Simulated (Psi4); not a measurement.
**C2HF2Ge (SMILES C#[C][Ge]([F])[F]) at U-r2SCAN/6-31G(d) (spherical functions)**

What is the vertical doublet–quartet gap of C2HF2Ge at U-r2SCAN/6-31G* (spherical functions)? 

The calculation is run with Psi4 1.11.

## (1) The structure to begin with

The species is C2HF2Ge (6 atoms), meant as a doublet with charge 0. As SMILES, `C#[C][Ge]([F])[F]`. Geometry: relaxed at PBE0-D4/def2-TZVP.

Bond lengths: C1–C2 1.206 Å, C2–Ge3 1.892 Å, Ge3–F4 1.728 Å, Ge3–F5 1.728 Å, C1–H6 1.067 Å. Angles: C1–C2–Ge3 171.1°, C2–Ge3–F4 108.5°, C2–Ge3–F5 108.5°, F4–Ge3–F5 104.7°, C2–C1–H6 178.2°.

## (2) A single-point energy at U-r2SCAN/6-31G(d) (spherical functions)

job.inp

```
memory 2.2 GB

molecule molecule1 {
  0 2
  C     -0.190100     0.518400     1.692900
  C     -0.131400     0.204200     0.530300
  Ge    -0.289600    -0.139700    -1.323100
  F     -0.276600    -1.850600    -1.565100
  F      1.142900     0.424100    -2.108200
  H     -0.213200     0.779700     2.727000
  symmetry c1
}

set basis 6-31G*
set reference uks
set puream true
set e_convergence 1e-09
set d_convergence 1e-08
set scf_type pk
set dft_radial_points 99
set dft_spherical_points 590
set maxiter 100

result, w = energy("r2scan", return_wfn=True)
oeprop(w, "WIBERG_LOWDIN_INDICES", "DIPOLE", "MAYER_INDICES", title="R2SCAN")
```

Launch:

```console
$ psi4 -i job.inp -o job.out -n 1
```

job.out:

```text
[...]
  Running in c1 symmetry.
[...]
  Nuclear repulsion =  338.439495053189944
[...]
  Multiplicity = 2
[...]
  Nalpha       = 32
  Nbeta        = 31
[...]
    Number of basis functions: 90
[...]
   @UKS iter   1: -2351.60194151766837   -2.18617e+00   3.10012e-02 ADIIS/DIIS
[...]
   @UKS iter  18: -2353.02509230512896   -1.36424e-12   6.85721e-09 DIIS
[...]
   @S^2 Observed:                7.529424667E-01
[...]
    Orbital Energies [Eh]
    ---------------------
    Alpha Occupied:
       1A   -398.211330     2A    -49.679943     3A    -44.173127
       4A    -44.172070     5A    -44.171715     6A    -24.489962
       7A    -24.489934     8A    -10.083088     9A    -10.070395
      10A     -6.246917    11A     -4.398228    12A     -4.397654
      13A     -4.395473    14A     -1.213656    15A     -1.203004
      16A     -1.190284    17A     -1.188664    18A     -1.188238
      19A     -1.117993    20A     -1.092761    21A     -0.741932
      22A     -0.573632    23A     -0.517139    24A     -0.432810
      25A     -0.426854    26A     -0.391744    27A     -0.362856
      28A     -0.362511    29A     -0.354154    30A     -0.297244
      31A     -0.291073    32A     -0.238884
[...]
  @UKS Final Energy: -2353.02509230512896
   => Energetics <=
    Nuclear Repulsion Energy =            338.4394950531899440
    One-Electron Energy =               -3949.4008816933564958
    Two-Electron Energy =                1369.0033463679637862
    DFT Exchange-Correlation Energy =    -111.0670520329262700
    Empirical Dispersion Energy =           0.0000000000000000
    VV10 Nonlocal Energy =                  0.0000000000000000
    Total Energy =                      -2353.0250923051289647
  UHF NO Occupations:
  HONO-2 :   30  A 1.9998486
  HONO-1 :   31  A 1.9991264
[...]
 Multipole Moments:
 ------------------------------------------------------------------------------------
     Multipole            Electronic (a.u.)      Nuclear  (a.u.)        Total (a.u.)
 ------------------------------------------------------------------------------------
 L = 1.  Multiply by 2.5417464519 to convert [e a0] to [Debye]
 Dipole X            :         -1.6043208            1.0174442           -0.5868767
 Dipole Y            :         -0.7189928            1.2773611            0.5583683
 Dipole Z            :         -7.2020014            8.0078096            0.8058082
 Magnitude           :                                                    1.1425963
[...]
```

Wall time 93 s (1 thread of Intel Xeon Platinum 8259CL at 2.50GHz (Skylake/Cascade Lake), shared host); peak memory 1.1 GiB.

## (3) The quartet: energy and gradient at U-r2SCAN/6-31G(d) (spherical functions)

input.json

```json
{
  "schema_name": "qcschema_input",
  "schema_version": 1,
  "molecule": {
    "schema_name": "qcschema_molecule",
    "schema_version": 2,
    "symbols": ["C", "C", "Ge", "F", "F", "H"],
    "geometry": [-0.35923694, 0.97963402, 3.19911736, -0.24831001, 0.38588207, 1.00212176, -0.54726469, -0.26399474, -2.50029664, -0.52269825, -3.49712717, -2.95761036, 2.15976799, 0.80143285, -3.98392062, -0.40288961, 1.47341946, 5.15328314],
    "molecular_charge": 0,
    "molecular_multiplicity": 4,
    "fix_symmetry": "c1",
    "fix_com": true,
    "fix_orientation": true
  },
  "driver": "gradient",
  "model": {
    "method": "r2scan",
    "basis": "6-31G*"
  },
  "keywords": {
    "reference": "uks",
    "puream": true,
    "e_convergence": 1e-09,
    "d_convergence": 1e-08,
    "scf_type": "pk",
    "dft_radial_points": 99,
    "dft_spherical_points": 590,
    "maxiter": 100
  }
}
```

Launch:

```console
$ psi4 --qcschema input.json -n 1 --memory 2200MB
```

stdout, cut to the lines that bear on the results:

```text
[...]
  Running in c1 symmetry.
[...]
  Nuclear repulsion =  338.439494839305610
[...]
  Multiplicity = 4
[...]
  Nalpha       = 33
  Nbeta        = 30
[...]
    Number of basis functions: 90
[...]
   @UKS iter   1: -2351.06319263452997   -1.64742e+00   3.20057e-02 ADIIS/DIIS
[...]
   @UKS iter  20: -2352.84383651221924   -1.50067e-11   5.90419e-09 DIIS
[...]
   @S^2 Observed:                3.760941411E+00
[...]
  @UKS Final Energy: -2352.84383651221924
   => Energetics <=
    Nuclear Repulsion Energy =            338.4394948393056097
    One-Electron Energy =               -3949.5553259623447957
    Two-Electron Energy =                1369.3998292510327701
    DFT Exchange-Correlation Energy =    -111.1278346402126829
    Empirical Dispersion Energy =           0.0000000000000000
    VV10 Nonlocal Energy =                  0.0000000000000000
    Total Energy =                      -2352.8438365122192408
  UHF NO Occupations:
  HONO-2 :   31  A 1.0000000
  HONO-1 :   32  A 1.0000000
[...]
 Multipole Moments:
 ------------------------------------------------------------------------------------
     Multipole            Electronic (a.u.)      Nuclear  (a.u.)        Total (a.u.)
 ------------------------------------------------------------------------------------
 L = 1.  Multiply by 2.5417464519 to convert [e a0] to [Debye]
 Dipole X            :          6.2754506           -6.8270137           -0.5515631
 Dipole Y            :         23.6577598          -23.0425646            0.6151953
 Dipole Z            :        113.2585249         -112.1225534            1.1359715
 Magnitude           :                                                    1.4046773
[...]
  -Total Gradient:
     Atom            X                  Y                   Z
    ------   -----------------  -----------------  -----------------
       1        0.008383614979    -0.059927837696    -0.229087947645
       2       -0.005467568855     0.058908691481     0.232445295298
       3        0.012576453310    -0.012478198531    -0.019145097075
       4       -0.004174992612     0.012942705085     0.006269254185
       5       -0.011751095933     0.000738814549     0.009159219580
       6        0.000464193396    -0.000180508759     0.000451704984
[...]
```

The result, in JSON:

```text
{
 "driver": "gradient",
 "model": {
  "method": "r2scan",
  "basis": "6-31G*"
 },
 "success": true,
 "return_result": [0.008383614978610683, -0.05992783769589577, -0.22908794764499868, -0.005467568855372543, 0.058908691480759105, 0.23244529529797306, 0.012576453310187974, -0.012478198530524565, -0.019145097075077666, -0.004174992612098939, 0.012942705084808631, 0.00626925418488361, -0.011751095932858724, 0.0007388145485333897, 0.009159219579630881, 0.0004641933956027926, -0.00018050875948556755, 0.0004517049844882659],
 "properties": {
  "calcinfo_nbasis": 90,
  "calcinfo_nmo": 90,
  "calcinfo_nalpha": 33,
  "calcinfo_nbeta": 30,
  "calcinfo_natom": 6,
  "nuclear_repulsion_energy": 338.4394948393056,
  "return_energy": -2352.8438365122192,
  "return_gradient": [0.008383614978610683, -0.05992783769589577, -0.22908794764499868, -0.005467568855372543, 0.058908691480759105, 0.23244529529797306, 0.012576453310187974, -0.012478198530524565, -0.019145097075077666, -0.004174992612098939, 0.012942705084808631, 0.00626925418488361, -0.011751095932858724, 0.0007388145485333897, 0.009159219579630881, 0.0004641933956027926, -0.00018050875948556755, 0.0004517049844882659],
  "scf_one_electron_energy": -3949.555325962345,
  "scf_two_electron_energy": 1369.3998292510328,
  "scf_xc_energy": -111.12783464021268,
  "scf_dipole_moment": [-0.5515630889955325, 0.6151952640206204, 1.135971461844079],
  "scf_total_energy": -2352.8438365122192,
  "scf_total_gradient": [0.008383614978610683, -0.05992783769589577, -0.22908794764499868, -0.005467568855372543, 0.058908691480759105, 0.23244529529797306, 0.012576453310187974, -0.012478198530524565, -0.019145097075077666, -0.004174992612098939, 0.012942705084808631, 0.00626925418488361, -0.011751095932858724, 0.0007388145485333897, 0.009159219579630881, 0.0004641933956027926, -0.00018050875948556755, 0.0004517049844882659],
  "scf_iterations": 20
 }
}
```

Wall time 2 min (1 thread of Intel Xeon Platinum 8259CL at 2.50GHz (Skylake/Cascade Lake), shared host); peak memory 1.1 GiB.

## (4) Summary of results

At U-r2SCAN/6-31G* (spherical functions):

| quantity | value |
| --- | --- |
| doublet: total energy | -2353.02509 Eh |
| doublet: dipole moment | 2.90 D |
| doublet: HOMO energy (highest over α and β) | -6.50 eV |
| doublet: LUMO energy (lowest over α and β) | -4.42 eV |
| doublet: ⟨S²⟩ | 0.753 |
| quartet: total energy | -2352.84384 Eh |
| quartet: dipole moment | 3.57 D |
| quartet: HOMO energy (highest over α and β) | -3.08 eV |
| quartet: ⟨S²⟩ | 3.761 |
| quartet: largest force on an atom | 12.334 eV/Å |
| vertical energy of the quartet above the doublet | 4.932 eV |

What this shows: At this shape the quartet lies 4.93 eV (114 kcal/mol) above the doublet.
